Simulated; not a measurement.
# EuZn3 (AuCu3 type): the equilibrium volume, part 4 of 4

Aim: the volume at which the pressure of EuZn3 (AuCu3 type) vanishes. The cell was built by placing the elements on the sites of a structure type; the runs don't test whether it is the stable form.

DFT PBE+U (U_eff = 6 eV on Eu 4f), scalar-relativistic, plane waves, PAW. Earlier steps stand in the parts before.

**7. Volume 22.378 Å³/atom**

Input file input.yaml:

```yaml
crystal:
  lattice:
    - [4.4733079737, 0.0, 0.0]
    - [0.0, 4.4733079737, 0.0]
    - [0.0, 0.0, 4.4733079737]
  atoms:
    - { symbol: Eu, position: [0.0, 0.0, 0.0], spin: 7.64 }
    - { symbol: Zn, position: [0.0, 0.5, 0.5] }
    - { symbol: Zn, position: [0.5, 0.5, 0.0] }
    - { symbol: Zn, position: [0.5, 0.0, 0.5] }
basis:
  ecutwfc: 420
  ecutrho_ratio: 4
kpoints:
  mp_grid: { grid: [6, 6, 6] }
hamiltonian:
  xc: pbe
  hubbard:
    sites:
      - { species: Eu, l: f, u_eff: 6.0, starting_ns: start.occupation_matrices }
    ns_hold: { iters: 6 }
scf:
  occupations: { method: gaussian, width: 0.05 }
  lower_state_search: "off"
output:
  forces: true
  stress: true
  eigenvalues: true
  populations: true
  hubbard: { sites: [{ species: Eu, l: f }] }
magnetization:
  spin_polarized: true
```

start.occupation_matrices holds the open shells' occupation matrices from the neighbouring geometry.

Command:

```
> dft run input.yaml --threads 2 --pin off --max-ram 2662MiB --backend cpu --events-out ev --progress --plain --runs-dir out
```

The program printed:

```text
Warning: RAYON_NUM_THREADS=2 ignored (pool sized by the plan → 2); use --threads N
Eu: projections on atomic orbitals take those of the free atom [Kr 4d10] 4f7 5s2 5p6 5d0 6s2, of charge +0.00 (hamiltonian.pseudopotentials.projection_atoms); the dataset's partial waves leave at most 1.0e-3 of an orbital's norm unspanned inside its sphere
Zn: projections on atomic orbitals take those of the free atom [Ar] 3d10 4s2, of charge +0.00 (hamiltonian.pseudopotentials.projection_atoms); the dataset's partial waves leave at most 6.8e-7 of an orbital's norm unspanned inside its sphere
hamiltonian.hubbard.sites[].starting_ns: atoms 0 take their starting occupation matrices from start.occupation_matrices, whose run converged (SHA-256 )
Engine: dft, aarch64-unknown-linux-gnu
Pseudopotentials: kind: paw
Pseudopotential: Eu, paw, valence charge 17, recommended cutoff 420 eV (normal), Eu.paw
Pseudopotential: Zn, paw, valence charge 12, recommended cutoff 420 eV (normal), Zn.paw
Functional definition: PBE
  parameter kappa = 0.804
  parameter beta = 0.06672455060314922
  exchange = pbe_x(kappa = kappa, mu = beta*pi^2/3)
  correlation = pbe_c(beta = beta)
Crystal: 4 atoms, lattice volume = 89.513 Å³
Basis set: ecut = 420 eV, 1743 PW (Γ), exchange–correlation on 60×60×60 points (8 copies of the dense FFT grid, shifted against one another)
Bands: 37, of which v1, the nominal top of the filled ones, is band 27 counted from 1 (26 counted from 0)
Symmetry: 48 space group operations
Space group: Pm-3m (ITA 221), of the structure as read, at distance tolerance 4.5e-5 Å
Magnetic group: BNS 221.92 (UNI 1594), of the structure as read, at distance tolerance 4.5e-5 Å
k-points: 20 of 216
Non-local potential: Eu, projectors of the file, l = 0: 3, l = 1: 2, l = 2: 2, l = 3: 3
Non-local potential: Zn, projectors of the file, l = 0: 2, l = 1: 2, l = 2: 3, l = 3: 1
PAW form: soft (Blöchl's): semilocal exchange-correlation on the pseudo side does not see the compensation charge
PAW one-centre angular grid: Eu, 590 points (default); XC on 64 Gauss nodes
PAW one-centre angular grid: Zn, 590 points (default); XC on 64 Gauss nodes
Initial density: superposition of atomic densities (chi_scale 0.1, normalization cell)
Starting moments: Σ|m| = 7.64 μB on 1 of 4 sites
Initial wavefunctions: pseudopotential atomic-orbital guess
Functional: x = pbe(κ = 0.804, μ = 0.2195149727645171), c = pbe(β = 0.06672455060314922)
SCF iter   1: F=—  HF=-18723.010911 eV  |F-HF|=—  |Δ(HF+E_count)|=         —  Δρ=2.04e-1 (↑2.04e-1 ↓1.54e-1)  dr2=6.65e0  dr2_m=2.58e1  M=8.425 μB ∫|m|=8.430 μB  β_m=1.00  ethr=3.10e-3  ⟨swp⟩=6.5  Hψ=6488  notcnv=0
preconditioner: auto → Resta (q_TF=auto, 2.500 Å⁻¹)  ε∞=8.8  [insulator: Δε(μ)=0.052 eV  Ē_g=10.042 eV  σ=0.050 eV  W_gap=0.53  n_scr=26 (ndim 8)  ℏωp=28.0 eV  f_vac=0.000  D(μ)=2.34/eV (n_scr^D=18)  ε∞_Penn≈8.8]
spin=Collinear: Resta preconditioning applied to the charge; magnetization (m = ρ↑ − ρ↓) channel mixes plain (no charge-response kernel on spin).
SCF iter   2: F=—  HF=-18716.469856 eV  |F-HF|=—  |Δ(HF+E_count)|=    6.54e0  Δρ=3.58e-2 (↑3.58e-2 ↓1.77e-2)  dr2=1.49e0  dr2_m=4.80e-1  M=7.870 μB ∫|m|=7.910 μB  β_m=1.00  ethr=3.10e-3  ⟨swp⟩=3.4  Hψ=4014  notcnv=0  defer=94
preconditioner: auto → Kerker (q_TF=auto, 2.500 Å⁻¹)  [metal: Δε(μ)=0.039 eV  Ē_g=10.912 eV  σ=0.050 eV  W_gap=0.38  n_scr=26 (ndim 8)  ℏωp=28.0 eV  f_vac=0.000  D(μ)=4.90/eV (n_scr^D=56)]
spin=Collinear: Kerker preconditioning applied to the charge; magnetization (m = ρ↑ − ρ↓) channel mixes plain (no charge-response kernel on spin).
SCF iter   3: F=—  HF=-18718.737968 eV  |F-HF|=—  |Δ(HF+E_count)|=    2.27e0  Δρ=7.78e-3 (↑7.78e-3 ↓5.44e-3)  dr2=2.86e-1  dr2_m=6.24e-3  M=7.568 μB ∫|m|=7.633 μB  β_m=0.30  ethr=2.80e-3  ⟨swp⟩=3.4  Hψ=2674  notcnv=0  defer=131
SCF iter   4: F=—  HF=-18720.920328 eV  |F-HF|=—  |Δ(HF+E_count)|=    2.18e0  Δρ=5.87e-3 (↑5.87e-3 ↓3.07e-3)  dr2=1.63e-2  dr2_m=1.22e-2  M=7.565 μB ∫|m|=7.603 μB  β_m=0.30  ethr=5.39e-4  ⟨swp⟩=3.9  Hψ=3237  notcnv=0  defer=139
SCF iter   5: F=—  HF=-18722.455486 eV  |F-HF|=—  |Δ(HF+E_count)|=    1.54e0  Δρ=4.18e-3 (↑2.36e-3 ↓4.18e-3)  dr2=5.53e-3  dr2_m=7.26e-3  M=7.565 μB ∫|m|=7.598 μB  β_m=0.30  ethr=3.08e-5  ⟨swp⟩=3.1  Hψ=3681  notcnv=0  defer=135
SCF iter   6: F=—  HF=-18723.062621 eV  |F-HF|=—  |Δ(HF+E_count)|=   6.07e-1  Δρ=4.16e-3 (↑2.78e-3 ↓4.16e-3)  dr2=2.86e-3  dr2_m=8.82e-3  M=7.565 μB ∫|m|=7.595 μB  β_m=0.30  ethr=1.04e-5  ⟨swp⟩=2.5  Hψ=3213  notcnv=0  defer=135
SCF iter   7: F=—  HF=-18723.405885 eV  |F-HF|=—  |Δ(HF+E_count)|=   3.43e-1  Δρ=9.46e-3 (↑9.46e-3 ↓2.28e-3)  dr2=4.22e-2  dr2_m=2.70e-2  M=7.563 μB ∫|m|=7.589 μB  β_m=0.30  ethr=5.40e-6  ⟨swp⟩=3.0  Hψ=2928  notcnv=0  defer=135
Mixer restart at iter 7: flushing history
SCF iter   8: F=—  HF=-18723.537049 eV  |F-HF|=—  |Δ(HF+E_count)|=         —  Δρ=3.11e-3 (↑3.11e-3 ↓2.21e-3)  dr2=5.55e-4  dr2_m=5.76e-3  M=7.564 μB ∫|m|=7.592 μB  β_m=1.00  ethr=5.40e-6  ⟨swp⟩=2.9  Hψ=3082  notcnv=0  defer=135
SCF iter   9: F=—  HF=-18723.617952 eV  |F-HF|=—  |Δ(HF+E_count)|=   8.09e-2  Δρ=4.70e-4 (↑4.70e-4 ↓3.76e-4)  dr2=1.27e-4  dr2_m=7.82e-5  M=7.563 μB ∫|m|=7.589 μB  β_m=1.00  ethr=1.05e-6  ⟨swp⟩=2.5  Hψ=2604  notcnv=0  defer=135
SCF iter  10: F=—  HF=-18723.647397 eV  |F-HF|=—  |Δ(HF+E_count)|=   2.94e-2  Δρ=3.41e-4 (↑3.41e-4 ↓3.05e-4)  dr2=1.51e-4  dr2_m=2.61e-5  M=7.562 μB ∫|m|=7.588 μB  β_m=1.00  ethr=2.39e-7  ⟨swp⟩=2.5  Hψ=2651  notcnv=0  defer=135
SCF iter  11: F=—  HF=-18723.661493 eV  |F-HF|=—  |Δ(HF+E_count)|=   1.41e-2  Δρ=7.99e-4 (↑7.99e-4 ↓1.13e-4)  dr2=4.12e-4  dr2_m=1.44e-4  M=7.562 μB ∫|m|=7.587 μB  β_m=0.30  ethr=2.39e-7  ⟨swp⟩=2.7  Hψ=2845  notcnv=0  defer=135
Mixer restart at iter 11: flushing history
spin-set hold released at iteration 11 (settled: charge residual and site-moment steps within their bounds): the magnetisation degrees of freedom join the quasi-Newton model from the next iteration; the mixer history was flushed
SCF iter  12: F=—  HF=-18723.668087 eV  |F-HF|=—  |Δ(HF+E_count)|=   6.59e-3  Δρ=1.68e-4 (↑9.49e-5 ↓1.68e-4)  dr2=1.23e-5  dr2_m=1.16e-5  M=7.562 μB ∫|m|=7.587 μB  β_m=0.65  ethr=2.39e-7  ⟨swp⟩=2.5  Hψ=2631  notcnv=0  defer=135
SCF iter  13: F=—  HF=-18723.676030 eV  |F-HF|=—  |Δ(HF+E_count)|=   7.94e-3  Δρ=1.66e-3 (↑1.66e-3 ↓1.40e-4)  dr2=1.74e-3  dr2_m=6.39e-4  M=7.561 μB ∫|m|=7.585 μB  β_m=0.51  ethr=2.32e-8  ⟨swp⟩=3.4  Hψ=3815  notcnv=0  defer=135
SCF iter  14: F=—  HF=-18723.675237 eV  |F-HF|=—  |Δ(HF+E_count)|=   7.93e-4  Δρ=1.80e-4 (↑1.80e-4 ↓1.07e-4)  dr2=3.85e-6  dr2_m=1.65e-5  M=7.561 μB ∫|m|=7.586 μB  β_m=0.76  ethr=2.32e-8  ⟨swp⟩=3.2  Hψ=3460  notcnv=0  defer=135
SCF iter  15: F=—  HF=-18723.675247 eV  |F-HF|=—  |Δ(HF+E_count)|=   1.01e-5  Δρ=4.61e-5 (↑4.61e-5 ↓2.81e-5)  dr2=2.41e-6  dr2_m=3.77e-7  M=7.561 μB ∫|m|=7.586 μB  β_m=0.74  ethr=7.27e-9  ⟨swp⟩=2.0  Hψ=2406  notcnv=0  defer=135
SCF iter  16: F=—  HF=-18723.675246 eV  |F-HF|=—  |Δ(HF+E_count)|=   1.90e-7  Δρ=2.47e-5 (↑2.47e-5 ↓2.43e-5)  dr2=1.05e-6  dr2_m=3.38e-9  M=7.561 μB ∫|m|=7.586 μB  β_m=0.56  ethr=4.55e-9  ⟨swp⟩=2.0  Hψ=2296  notcnv=0  defer=135
SCF iter  17: F=-18723.675246 eV  HF=-18723.675246 eV  |F-HF|=1.98e-9  |Δ(HF+E_count)|=   8.13e-7  Δρ=2.93e-6 (↑2.64e-6 ↓2.93e-6)  dr2=2.31e-8  dr2_m=2.84e-9  M=7.561 μB ∫|m|=7.586 μB  ethr=1.89e-10  ⟨swp⟩=11.5  Hψ=8314  notcnv=0
SCF 1 converged in 17 iterations: F = -18723.675246 eV  dr2 = 2.31e-8
SCF converged after 17 iterations
Magnetization: 7.5612 μB (30.2806 up, 22.7194 down)
Absolute magnetization: 7.5917 μB (∫|ρ↑−ρ↓|, with the PAW one-centre terms)
Spin contamination: 0.0162 ħ² per cell (⟨S²⟩ above its minimum at these occupations)
Per-site moments (μB) at R_I (Å): [(6.947727012104266, 1.3047813910473889), (0.06146259659967674, 1.3047813910473889), (0.06146259659967675, 1.3047813910473889), (0.06146259659967728, 1.3047813910473889)]
Free energy (F): -18723.675246 eV
Harris-Foulkes:  -18723.675246 eV  (|F-HF|=1.98e-9)
Internal energy: -18723.673335 eV  (E = F + TS)
E sigma→0 (E₀):  -18723.674290 eV
Entropy (-TS):   -0.001911 eV (-0.478 meV/atom)
Fermi energy:    9.387552 eV
--- Per-component energies (eV) ---
  E_band       = 62.527134
  E_kinetic    = 743.834736
  E_local      = -6935.567813  (includes V_loc(G=0)·N_el)
  E_nonlocal   = 2308.513564
  E_hartree    = 2862.667701
  E_xc         = -588.326813
  E_vxc        = -357.569948  (∫ρ·V_xc dr)
  E_hubbard    = 0.162938  (on-site DFT+U / exact-exchange correction)
  E_vhub       = -20.569097  (the Hubbard potential's part of the band-sum identity)
  E_paw        = -11864.748847  (= ΣΔE_a)
  E_vpaw       = -1401.448551  (= ΣTr[D̂ρ^β])
  E_aug_tail   = -0.001061  (compensation charges beyond the density's cutoff)
  E_ewald      = -5250.207740
  E_smearing   = -0.001911  (= −TS)
  E_closure    = -0.000000  (closes the sum)
  Σ components = -18723.675246   (vs F -18723.675246, Δ=0.00e0)
--- Specified on-site occupations, and those of the state reported ---
  electrons in the specified blocks: 6.9646 specified, 6.9650 found
  site 0 (l=f) ↑: largest change of an orbital's occupation 0.0001; electrons 6.9547 specified, 6.9552 found; spectral distance 0.0002
  site 0 (l=f) ↓: largest change of an orbital's occupation 0.0000; electrons 0.0099 specified, 0.0098 found; spectral distance 0.0000
--- Forces (eV/Å), atoms counted from 1 ---
  atom   1  Eu    -0.00000000     0.00000000    -0.00000000
  atom   2  Zn     0.00000000    -0.00000000     0.00000000
  atom   3  Zn     0.00000000    -0.00000000     0.00000000
  atom   4  Zn     0.00000000    -0.00000000     0.00000000
  max |Σ_I F_I| component: 8.43e-29 eV/Å
--- Stress (GPa, compression-positive) ---
       -0.038477      -0.000000      -0.000000
        0.000000      -0.038477      -0.000000
        0.000000      -0.000000      -0.038477
  P = ⅓ Tr σ = -0.0385 GPa (-0.385 kbar)
--- Band table (eV; the first three rows and the last of 40) ---
  k-point 0 ↑: bands = ["-31.0624", "-9.9437", "-9.9437", "-9.9437", "1.8237", "2.1201", "2.1201", "2.1244", "2.1244", "2.1244", "2.1332", "2.4040", "2.4040", "2.4040", "2.5754", "2.5754", "2.6170", "2.7006", "2.7006", "2.7006", "7.1143", "7.1143", "7.1143", "7.1662", "7.1662", "7.1662", "7.2477", "7.9981", "7.9981", "9.9909", "9.9909", "9.9909", "12.8952", "12.8952", "12.8952", "14.0409", "14.7543"]
  k-point 1 ↑: bands = ["-31.0620", "-9.9683", "-9.9425", "-9.9425", "2.0522", "2.1381", "2.1447", "2.1558", "2.1558", "2.1578", "2.1805", "2.3905", "2.4121", "2.4121", "2.5607", "2.5747", "2.5986", "2.6576", "2.6576", "2.7006", "6.8276", "7.1230", "7.1449", "7.1449", "7.1837", "7.1837", "7.2470", "7.3888", "8.2022", "9.8496", "9.8496", "10.4986", "12.6791", "12.6791", "12.9114", "12.9251", "14.5327"]
  k-point 2 ↑: bands = ["-31.0610", "-10.0169", "-9.9400", "-9.9400", "2.1713", "2.1932", "2.2201", "2.2421", "2.2421", "2.2485", "2.3577", "2.4260", "2.4260", "2.4491", "2.5388", "2.5515", "2.5515", "2.5812", "2.7007", "2.8680", "5.4297", "7.0617", "7.1757", "7.1757", "7.2317", "7.2458", "7.2521", "7.2521", "8.7479", "9.5200", "9.5200", "11.2217", "11.5916", "12.7019", "12.7019", "12.9873", "14.7611"]
  k-point 19 ↓: bands = ["-27.9060", "-7.6682", "-7.6682", "-7.6682", "2.1618", "2.1623", "2.1623", "2.1623", "2.3251", "2.3251", "2.3251", "2.4569", "2.4569", "2.4741", "2.4741", "2.4741", "2.6570", "2.6570", "2.6570", "6.4645", "6.4645", "6.4645", "7.6958", "9.4381", "9.4381", "9.4381", "14.1420", "15.2901", "15.2901", "16.9853", "16.9853", "16.9853", "17.5867", "17.5867", "17.5867", "17.7870", "17.7870"]
Occupation matrices written to <dir>
--- Löwdin populations: 4 sites ---
  site symbol       q [e]    m [muB]
     0     Eu     18.4662     7.4210
     1     Zn     11.2363    -0.0211
     2     Zn     11.2363    -0.0211
     3     Zn     11.2363    -0.0211
  spilling = 0.015561 (of n_electrons = 53.000000)
--- Occupation matrices: 1 shell (run DFT+U table (all-electron-ortho-atomic); ε = 5.73e-3) ---
  Eu0 f_4F: site group Oh (m-3m)
  Eu0 f_4F up     Tr n = 6.9552  λ = 0.992 0.992 0.992 0.994 0.994 0.994 0.996  [7× z3 0.14 (T1u 0.43) T1u(0.43)]
  Eu0 f_4F dn     Tr n = 0.0098  λ = 0.001 0.001 0.001 0.001 0.001 0.001 0.002  [7× z3 0.14 (T1u 0.43) T1u(0.43)]
  specified occupation → Eu0 f_4F up: matrix, ‖Δ‖_F = 0.0002, Tr Δ = -0.0005, displaced = 0.0002, d_λ = 0.0002; orbital distance = 0.0000
  specified occupation → Eu0 f_4F dn: matrix, ‖Δ‖_F = 0.0000, Tr Δ = +0.0001, displaced = 0.0000, d_λ = 0.0000; orbital distance = 0.0000
  Tr n, λ and their labels are of the run-group-symmetrised matrices; stabiliser: 48 of 96 elements of G0×{1,Θ} (closed), max defect 3.9e-15 at τ = 1.2e-3
```

It took 8.3 s on 2 threads of Arm Neoverse V2, shared host; peak memory 0.46 GiB.

Result: volume 22.378 Å³/atom, pressure -0.04 GPa, metallic, spin moments in the atoms' spheres Eu 6.95; Zn 0.06 μB.

**8. Pressure against volume so far**

| step | level | mesh | relaxed | volume (Å³/atom) | pressure (GPa) |
| --- | --- | --- | --- | --- | --- |
| 2 | PBE+U | 3×3×3 | nothing | 19.968 | 5.64 |
| 3 | PBE+U | 4×4×4 | nothing | 19.968 | 5.15 |
| 4 | PBE+U | 4×4×4 | nothing | 20.653 | 3.29 |
| 5 | PBE+U | 4×4×4 | nothing | 22.289 | 0.09 |
| 6 | PBE+U | 6×6×6 | nothing | 22.289 | 0.11 |
| 7 | PBE+U | 6×6×6 | nothing | 22.378 | -0.04 |

How the cell compares, before and after:

| cell as typed | before | after | change |
| --- | --- | --- | --- |
| a (Å) | 4.307 | 4.473 | +3.9 % |
| b (Å) | 4.307 | 4.473 | +3.9 % |
| c (Å) | 4.307 | 4.473 | +3.9 % |
| volume (Å³/atom) | 19.968 | 22.378 | +12.1 % |
| shortest distance (Å) | 3.045 | 3.163 | +3.9 % |
| space group | Pm-3m | Pm-3m | same |

**9. Results**

What follows sums up all 4 parts. Changes of volume or cell count from the first structure of part 1.

| quantity | value |
| --- | --- |
| volume | 22.378 Å³/atom |
| pressure | -0.04 GPa |
| conventional cell | a = 4.473 Å, b = 4.473 Å, c = 4.473 Å, α = 90.00°, β = 90.00°, γ = 90.00° |
| gap on the mesh | none (metal) |
| spin moments in spheres | Eu 6.95; Zn 0.06 μB |

What this shows: From the first run shown, the volume went from 19.97 to 22.38 Å³/atom (+12.1 %) in 6 runs, where the pressure is zero within 0.04 GPa. With a Hubbard U or exact exchange the result depends on the state in which the open shell ends, and a lower one can't be excluded. Spin–orbit coupling is left out, though the cell holds Eu; it splits the 4f levels.
